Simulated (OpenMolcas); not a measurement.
# A workflow on F

Aim: a series of 9 runs (ROHF/def2-TZVPP, CASSCF(7,4)/def2-TZVPP, CASPT2(7,4)/def2-TZVPP, CASPT2[IPEA 0](7,4)/def2-TZVPP, SC-NEVPT2(7,4)/def2-TZVPP, PC-NEVPT2(7,4)/def2-TZVPP, MC-PDFT[tPBE](7,4)/def2-TZVPP, MC-PDFT[ftPBE](7,4)/def2-TZVPP, and more) of F. 

The results are computed with OpenMolcas 26.06.

## Step 1: A single-point energy at ROHF/def2-TZVPP (run 1)

step1.inp reads:

```
>>> EXPORT MOLCAS_PRINT=2

&GATEWAY
 BasLib=$CurrDir
 Coord
 1
 angstrom
 F        0.000000       0.000000       0.000000
 Basis=def2-TZVPP
 Group=NoSym

&SEWARD

&SCF
 UHF
 Spin=2
 PrOrbitals=1

&RASSCF
 FileOrb=$Project.UnaOrb
 Spin=2
 Nactel=1 0 0
 Inactive=4
 Ras2=1
 OutOrbitals=Canonical
 OrbListing=NoCore
```

The basis set def2-TZVPP is read from a file made from the Basis Set Exchange's data (not shown).

On the command line:

```sh
$ export MOLCAS_MEM=1860
$ pymolcas step1.inp > step1.log
```

The program printed:

```text
--- Start Module: gateway ---
[...]
--- Stop Module: gateway /rc=_RC_ALL_IS_WELL_ ---
[...]
      Basis functions           31
[...]
--- Start Module: scf ---
[...]
       Convergence after   9 Iterations
[...]
::    Total SCF energy                                -99.4117985004
[...]
      Total spin, S                                     0.5018373829
[...]
--- Stop Module: scf /rc=_RC_ALL_IS_WELL_ ---
--- Start Module: rasscf ---
[...]
      Number of active orbitals                  1
[...]
      Spin quantum number                      0.5
[...]
      Active orbitals                            1
[...]
      Number of CSFs                             1
[...]
      Number of root(s) required                 1
[...]
      Convergence after  6 iterations
[...]
      printout of CI-coefficients larger than  0.05 for root  1
      energy=     -99.407167
      conf/sym  1     Coeff  Weight
             1  u   1.00000 1.00000
      Natural orbitals and occupation numbers for root  1
      sym 1:   1.000000
      ************************************************************************************************************************
      *                                                    Final results                                                     *
[...]
::    RASSCF root number  1 Total energy:    -99.40716747
[...]
      Total electronic charge=    9.000000
      Total            charge=   -0.000000
[...]
      Dipole Moment (debye):
      Origin of the operator (angstrom)=    0.0000    0.0000    0.0000
                   X=  3.3967E-16               Y= -3.2337E-16               Z=  4.7668E-16           Total=  6.6870E-16
      Quadrupole Moment (debye*angstrom):
[...]
--- Stop Module: rasscf /rc=_RC_ALL_IS_WELL_ ---
[...]
```

It took 3.3 s on 1 thread of Intel Xeon Platinum 8259CL at 2.50GHz (Skylake/Cascade Lake), shared host; peak memory 0.37 GiB.

## Step 2: The F atom: a single-point energy at CASSCF(7,4)/def2-TZVPP (run 2)

step2.input reads:

```
&GATEWAY
  BasLib=$CurrDir
  Coord
  1
  angstrom
  F        0.000000       0.000000       0.000000
  Basis=def2-TZVPP
  Group=NoSym

&SEWARD

&RASSCF
  FileOrb=$CurrDir/step1.RasOrb
  Spin=2
  Nactel=7 0 0
  Inactive=1
  Ras2=4
  OrbListing=NoCore
```

The basis set def2-TZVPP is read from a file made from the Basis Set Exchange's data (not shown).

On the command line:

```sh
$ export MOLCAS_MEM=1860
$ pymolcas step2.input > step2.log
```

The program printed:

```text
--- Start Module: gateway ---
[...]
--- Stop Module: gateway /rc=_RC_ALL_IS_WELL_ ---
--- Start Module: seward ---
[...]
      Basis functions           31
--- Stop Module: seward /rc=_RC_ALL_IS_WELL_ ---
--- Start Module: rasscf ---
[...]
      Number of active orbitals                  4
[...]
      Spin quantum number                      0.5
[...]
      Active orbitals                            4
[...]
      Number of CSFs                             4
[...]
      Number of root(s) required                 1
[...]
 ###    WARNING: Problems in orbital optimization.                           ###
 ###############################################################################
  Warning: In symmetry  1, orbital p=   2 has diagonal density matrix element D(p,p) close to two. (2 - D(p,p))=  4.440892E-16
[...]
 ###    WARNING: Problems in orbital optimization.                           ###
 ###############################################################################
  Warning: In symmetry  1, orbital p=   2 has diagonal density matrix element D(p,p) close to two. (2 - D(p,p))= -8.881784E-16
[...]
 ###    WARNING: Problems in orbital optimization.                           ###
 ###############################################################################
  Warning: In symmetry  1, orbital p=   2 has diagonal density matrix element D(p,p) close to two. (2 - D(p,p))=  0.000000E+00
[...]
 ###    WARNING: Problems in orbital optimization.                           ###
 ###############################################################################
  Warning: In symmetry  1, orbital p=   2 has diagonal density matrix element D(p,p) close to two. (2 - D(p,p))= -8.881784E-16
[...]
      Convergence after  4 iterations
[...]
      printout of CI-coefficients larger than  0.05 for root  1
      energy=     -99.407167
      conf/sym  1111     Coeff  Weight
             1  222u   1.00000 1.00000
      Natural orbitals and occupation numbers for root  1
      sym 1:   2.000000   2.000000   2.000000   1.000000
      ************************************************************************************************************************
      *                                                    Final results                                                     *
[...]
::    RASSCF root number  1 Total energy:    -99.40716747
[...]
      Total electronic charge=    9.000000
      Total            charge=   -0.000000
[...]
      Dipole Moment (debye):
      Origin of the operator (angstrom)=    0.0000    0.0000    0.0000
                   X=  3.3967E-16               Y= -3.2337E-16               Z=  4.7668E-16           Total=  6.6870E-16
      Quadrupole Moment (debye*angstrom):
[...]
--- Stop Module: rasscf /rc=_RC_ALL_IS_WELL_ ---
[...]
```

Wall time 2.3 s (1 thread of Intel Xeon Platinum 8259CL at 2.50GHz (Skylake/Cascade Lake), shared host); peak memory 0.37 GiB.

Runs 3 to 8 aren't shown in full; the table further down has their settings and results.

## Step 3: The F atom: a single-point energy at MRCI(7,4)/def2-TZVPP (run 9)

step9.input reads:

```
&GATEWAY
BasLib
$CurrDir
Coord
1
angstrom
F        0.000000       0.000000       0.000000
Basis
def2-TZVPP
Group
NoSym
&SEWARD
&RASSCF
FileOrb
$CurrDir/step2.RasOrb
Spin
2
Nactel
7 0 0
Inactive
1
Ras2
4
OrbListing
NoCore
&MOTRA
LumOrb
Frozen
1
&GUGA
Electrons
7
Spin
2
Inactive
0
Active
4
CIAll
1
&MRCI
SDCI
```

The basis set def2-TZVPP is read from a file made from the Basis Set Exchange's data (not shown).

On the command line:

```sh
$ export MOLCAS_MEM=1860
$ pymolcas step9.input > step9.log
```

The program printed:

```text
--- Start Module: gateway ---
[...]
--- Stop Module: gateway /rc=_RC_ALL_IS_WELL_ ---
[...]
      Basis functions           31
[...]
      Number of active orbitals                  4
[...]
      Spin quantum number                      0.5
[...]
      Active orbitals                            4
[...]
      Number of CSFs                             4
[...]
      Number of root(s) required                 1
[...]
 ###    WARNING: Problems in orbital optimization.                           ###
 ###############################################################################
  Warning: In symmetry  1, orbital p=   2 has diagonal density matrix element D(p,p) close to two. (2 - D(p,p))=  4.440892E-16
[...]
 ###    WARNING: Problems in orbital optimization.                           ###
 ###############################################################################
  Warning: In symmetry  1, orbital p=   2 has diagonal density matrix element D(p,p) close to two. (2 - D(p,p))=  4.440892E-16
[...]
 ###    WARNING: Problems in orbital optimization.                           ###
 ###############################################################################
  Warning: In symmetry  1, orbital p=   2 has diagonal density matrix element D(p,p) close to two. (2 - D(p,p))=  8.881784E-16
[...]
 ###    WARNING: Problems in orbital optimization.                           ###
 ###############################################################################
  Warning: In symmetry  1, orbital p=   2 has diagonal density matrix element D(p,p) close to two. (2 - D(p,p))=  4.440892E-16
[...]
      Convergence after  4 iterations
[...]
      printout of CI-coefficients larger than  0.05 for root  1
      energy=     -99.407167
      conf/sym  1111     Coeff  Weight
             1  222u   1.00000 1.00000
      Natural orbitals and occupation numbers for root  1
      sym 1:   2.000000   2.000000   2.000000   1.000000
      ************************************************************************************************************************
      *                                                    Final results                                                     *
[...]
::    RASSCF root number  1 Total energy:    -99.40716747
[...]
      Dipole Moment (debye):
      Origin of the operator (angstrom)=    0.0000    0.0000    0.0000
                   X=  3.3967E-16               Y= -3.2337E-16               Z=  4.7668E-16           Total=  6.6870E-16
      Quadrupole Moment (debye*angstrom):
[...]
      *** WARNING: Default frozen orbitals is overwritten by user input.
      *** Default values:   1
[...]
--- Start Module: guga ---
[...]
--- Stop Module: guga /rc=_RC_ALL_IS_WELL_ ---
--- Start Module: mrci ---
[...]
       (But an ACPF correction will be computed)
       USE THE DEFAULT ACPF G-VALUE GFAC=  0.28571428571428570
[...]
                      CI ENERGY:   -99.61720432
[...]
                ACPF CORRECTION:    -0.00534869
[...]
      Total electronic charge=    9.000000
      Total            charge=    0.000000
[...]
     ACPF CORRECTION:     -0.00534869
[...]
  CI State   1     Total energy:    -99.61720432     QDav:     -0.00756522     QACPF:     -0.00534869
[...]
--- Stop Module: mrci /rc=_RC_ALL_IS_WELL_ ---
[...]
```

Run time: 2.6 s. Hardware: 1 thread of Intel Xeon Platinum 8259CL at 2.50GHz (Skylake/Cascade Lake), shared host; peak memory 0.37 GiB.

## Step 4: The series

| run | level | active rule | inactive | energy (Eh) | dipole moment (D) of the reference | wall time |
| --- | --- | --- | --- | --- | --- | --- |
| 1 | ROHF/def2-TZVPP | – | – | -99.407167 | 0.00 | 3.3 s |
| 2 | CASSCF(7,4)/def2-TZVPP | full valence | 1 | -99.407167 | 0.00 | 2.3 s |
| 3 | CASPT2(7,4)/def2-TZVPP | full valence | 1 | -99.612812 | 0.00 | 2.5 s |
| 4 | CASPT2[IPEA 0](7,4)/def2-TZVPP | full valence | 1 | -99.615223 | 0.00 | 2.5 s |
| 5 | SC-NEVPT2(7,4)/def2-TZVPP | full valence | 1 | -99.589716 | 0.00 | 2.5 s |
| 6 | PC-NEVPT2(7,4)/def2-TZVPP | full valence | 1 | -99.590086 | 0.00 | 2.4 s |
| 7 | MC-PDFT[tPBE](7,4)/def2-TZVPP | full valence | 1 | -99.653978 | 0.00 | 2.7 s |
| 8 | MC-PDFT[ftPBE](7,4)/def2-TZVPP | full valence | 1 | -99.684855 | 0.00 | 2.6 s |
| 9 | MRCI(7,4)/def2-TZVPP | full valence | 1 | -99.617204 | 0.00 | 2.6 s |

## Step 5: Summary of results

| quantity | value |
| --- | --- |
| F atom, run 9: total energy | -99.61720 Eh |
| F atom, run 9: dipole moment (CASSCF density) | 0.00 D |

Below the ROHF energy at the same shape and in the same basis (def2-TZVPP): CASSCF(7,4) +0.0 mEh; CASPT2(7,4) -205.6 mEh; CASPT2[IPEA 0](7,4) -208.1 mEh; SC-NEVPT2(7,4) -182.5 mEh; PC-NEVPT2(7,4) -182.9 mEh; MRCI(7,4) -210.0 mEh. Active-space methods hold only the correlation inside their space unless a perturbation or CI step follows. All runs together took 23 s, the longest 3.3 s.
